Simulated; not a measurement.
# AlMo2As3: what a guessed cell relaxes into, part 2 of 3

Where does this trial cell of AlMo2As3 go when cell and atoms are let free?

DFT PBE, scalar-relativistic, plane waves, PAW. Earlier steps stand in the parts before.

## Step 4: Another rough relaxation

The end of the coarse run is made exact in the group found at a tolerance of 0.06 Å and reduced to its primitive cell.

Contents of input.yaml:

```yaml
crystal:
  lattice:
    - [5.4471294795, 0.0, 0.0]
    - [-2.7235647398, 4.717352507, 0.0]
    - [0.0, 0.0, 4.2050483402]
  atoms:
    - { symbol: Al, position: [0.0, 0.0, 0.0] }
    - { symbol: Mo, position: [0.3333333333, 0.6666666667, 0.0] }
    - { symbol: Mo, position: [0.6666666667, 0.3333333333, 0.0] }
    - { symbol: As, position: [0.5, 0.0, 0.5] }
    - { symbol: As, position: [0.5, 0.5, 0.5] }
    - { symbol: As, position: [0.0, 0.5, 0.5] }
basis:
  ecutwfc: 420
kpoints:
  mp_grid: { grid: [6, 6, 4] }
hamiltonian:
  xc: pbe
scf:
  occupations: { method: gaussian, width: 0.1 }
  lower_state_search: "off"
output:
  forces: true
  stress: true
  eigenvalues: true
relax:
  adjacent_minimum: "off"
  f_tol: 0.04
  max_steps: 70
  cell: { stress_tol: 0.4 }
```

Started as:

```bash
> dft run input.yaml --threads 1 --pin off --max-ram 2048MiB --backend cpu --events-out ev --progress --plain --runs-dir out
```

The program printed, shortened:

```text
[...]
relax step   3: F+E_penalty+E_count = -25015.56710499 eV  Δ(F+E_penalty+E_count) = +4.830e-5 eV  max|allowed force component| = 5.551e-17 eV/Å  Δτ_max = 0.0000 Å  P = +0.029 GPa  Ω = 107.718 Å³  stress off target by 9.43e-2 GPa  SCF on the basis re-selected at this cell (its energy is not [...]
SCF converged after 6 iterations
Free energy (F): -25015.567105 eV
[...]
E sigma→0 (E₀):  -25015.557993 eV
[...]
    - [-2.7097869594227215, 4.693488691350295, 0.0]
    - [0.0, 0.0, 4.234764902840304]
  atoms:
    - { symbol: Al, position: [-2.3590085210121083e-36, 5.103312561311949e-36, 0.0] }
    - { symbol: Mo, position: [0.3333333333333333, 0.6666666666666667, 0.0] }
    - { symbol: Mo, position: [0.6666666666666667, 0.33333333333333337, 0.0] }
    - { symbol: As, position: [0.49999999999999994, 4.0389678347315804e-28, 0.5] }
    - { symbol: As, position: [0.5, 0.5, 0.5] }
    - { symbol: As, position: [0.0, 0.5, 0.5] }
```

It took 33 s on 1 thread of Arm Neoverse N1, shared host; peak memory 0.42 GiB.

## Step 5: Spin check on a coarse mesh

Contents of input.yaml:

```yaml
crystal:
  lattice:
    - [5.4195739188, 0.0, 0.0]
    - [-2.7097869594, 4.6934886914, 0.0]
    - [0.0, 0.0, 4.2347649028]
  atoms:
    - { symbol: Al, position: [0.0, 0.0, 0.0] }
    - { symbol: Mo, position: [0.3333333333, 0.6666666667, 0.0], spin: 1.0 }
    - { symbol: Mo, position: [0.6666666667, 0.3333333333, 0.0], spin: 1.0 }
    - { symbol: As, position: [0.5, 0.0, 0.5] }
    - { symbol: As, position: [0.5, 0.5, 0.5] }
    - { symbol: As, position: [0.0, 0.5, 0.5] }
basis:
  ecutwfc: 420
kpoints:
  mp_grid: { grid: [6, 6, 4] }
hamiltonian:
  xc: pbe
scf:
  occupations: { method: gaussian, width: 0.1 }
  lower_state_search: "off"
output:
  forces: true
  stress: true
  eigenvalues: true
  populations: true
magnetization:
  spin_polarized: true
```

Started as:

```bash
> dft run input.yaml --threads 1 --pin off --max-ram 2048MiB --backend cpu --events-out ev --progress --plain --runs-dir out
```

The program printed, shortened:

```text
[...]
SCF converged after 17 iterations
Magnetization: 0.0000 μB (38.0000 up, 38.0000 down)
Absolute magnetization: 0.0000 μB (∫|ρ↑−ρ↓|, with the PAW one-centre terms)
Spin contamination: 0.0000 ħ² per cell (⟨S²⟩ above its minimum at these occupations)
[...]
        0.000000      -0.004107       0.000000
        0.000000       0.000000       0.094350
  P = ⅓ Tr σ = 0.0287 GPa (0.287 kbar)
--- Band table (eV; the first three rows and the last of 42) ---
[...]
--- Löwdin populations: 6 sites ---
  site symbol       q [e]    m [muB]
     0     Al      3.0687     0.0000
     1     Mo     13.9604     0.0000
     2     Mo     13.9604     0.0000
     3     As     14.8946    -0.0000
     4     As     14.8946    -0.0000
     5     As     14.8946    -0.0000
  spilling = 0.004300 (of n_electrons = 76.000000)
```

Run time: 44 s. Hardware: 1 thread of Arm Neoverse N1, shared host; peak memory 0.47 GiB.

Site by site:

```
atom  Löwdin electrons
 Al1              3.07
 Mo2             13.96
 Mo3             13.96
 As4             14.89
 As5             14.89
 As6             14.89
```

The Löwdin counts miss 0.33 of the 76 electrons, which the atomic orbitals do not span, so they are no charges.

The same cell is solved with trial moments on Mo. The largest site moment that stays is 0.00 μB and the cell's total 0.00 μB. The workflow keeps spin only above 0.25 μB on a site, so the next run goes without spin.

[end of part 2 of 3]
